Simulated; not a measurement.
**La2LuN3: one candidate of a structure search**

Aim: relax a trial structure of La2LuN3 and see where it ends.

Method: DFT PBE, scalar-relativistic, plane waves, PAW.

## Step 1: Starting point

It takes space group P6/mmm (No. 191, hexagonal). Conventional cell: a = 5.655 Å, b = 5.655 Å, c = 4.339 Å, α = 90.00°, β = 90.00°, γ = 120.00°. La (site symmetry -6m2) has 6 N at 2.72 Å as nearest neighbours. Around Lu (site symmetry 6/mmm) lie 6 La at 3.26 Å and 12 N at 3.56 Å. 

Coordinates:

```
La Lu N
1.0
     5.65477    0.00000    0.00000
    -2.82738    4.89717    0.00000
     0.00000    0.00000    4.33918
La Lu N
2 1 3
Direct
  0.33333 0.66667 0.00000
  0.66667 0.33333 0.00000
  0.00000 0.00000 0.00000
  0.50000 0.00000 0.50000
  0.50000 0.50000 0.50000
  0.00000 0.50000 0.50000
```

The cell is invented: species swapped into a database cell of LaAl3Pd2 (P6/mmm, No. 191), with Lu on the La sites, N on the Al sites and La on the Pd sites. The dimensions are guesses.

## Step 2: A first look at the guess

input.yaml

```yaml
crystal:
  lattice:
    - [5.65476597, 0.0, 0.0]
    - [-2.82738299, 4.89717099, 0.0]
    - [0.0, 0.0, 4.33917767]
  atoms:
    - { symbol: La, position: [0.33333333, 0.66666667, 0.0] }
    - { symbol: La, position: [0.66666667, 0.33333333, 0.0] }
    - { symbol: Lu, position: [0.0, 0.0, 0.0] }
    - { symbol: "N", position: [0.5, 0.0, 0.5] }
    - { symbol: "N", position: [0.5, 0.5, 0.5] }
    - { symbol: "N", position: [0.0, 0.5, 0.5] }
basis:
  ecutwfc: 420
kpoints:
  mp_grid: { grid: [6, 6, 4] }
hamiltonian:
  xc: pbe
scf:
  occupations: { method: gaussian, width: 0.1 }
  lower_state_search: "off"
output:
  forces: true
  stress: true
  eigenvalues: true
```

On the command line:

```sh
$ dft run input.yaml --threads 1 --pin off --max-ram 2560MiB --backend cpu --events-out ev --progress --plain --runs-dir out
```

The log of the run, shortened:

```text
Warning: RAYON_NUM_THREADS=1 ignored (pool sized by the plan → 1); use --threads N
[...]
Pseudopotentials: kind: paw
Pseudopotential: La, paw, valence charge 11, recommended cutoff 420 eV (normal), La.paw
Pseudopotential: Lu, paw, valence charge 25, recommended cutoff 420 eV (normal), Lu.paw
Pseudopotential: N, paw, valence charge 5, recommended cutoff 420 eV (normal), N.paw
Functional definition: PBE
[...]
Crystal: 6 atoms, lattice volume = 120.162 Å³
Basis set: ecut = 420 eV, 2343 PW (Γ), exchange–correlation on 80×80×60 points (8 copies of the dense FFT grid, shifted against one another)
Bands: 38, of which v1, the nominal top of the filled ones, is band 31 counted from 1 (30 counted from 0)
Symmetry: 24 space group operations
[...]
SCF converged after 8 iterations
Free energy (F): -28380.118668 eV
[...]
E sigma→0 (E₀):  -28380.104151 eV
Entropy (-TS):   -0.029033 eV (-4.839 meV/atom)
Fermi energy:    11.059992 eV
[...]
--- Forces (eV/Å), atoms counted from 1 ---
  atom   1  La    -0.00000000    -0.00000000     0.00000000
  atom   2  La     0.00000000     0.00000000     0.00000000
  atom   3  Lu     0.00000000     0.00000000     0.00000000
  atom   4  N      0.00000000    -0.00000000     0.00000000
  atom   5  N      0.00000000     0.00000000     0.00000000
  atom   6  N     -0.00000000     0.00000000     0.00000000
[...]
--- Stress (GPa, compression-positive) ---
        8.295316      -0.000000      -0.000000
       -0.000000       8.295316       0.000000
       -0.000000       0.000000     -33.013821
  P = ⅓ Tr σ = -5.4744 GPa (-54.744 kbar)
--- Band table (eV; the first three rows and the last of 21) ---
[...]
```

Run time: 15 s. Hardware: 1 thread of Arm Neoverse N1, shared host; peak memory 0.42 GiB.

From the probe: pressure -5.5 GPa, largest force 0.00 eV/Å, gap on this mesh none (metal). A guess like this is first relaxed loosely on the coarse mesh.

(Part 1 of 4 ends here.)
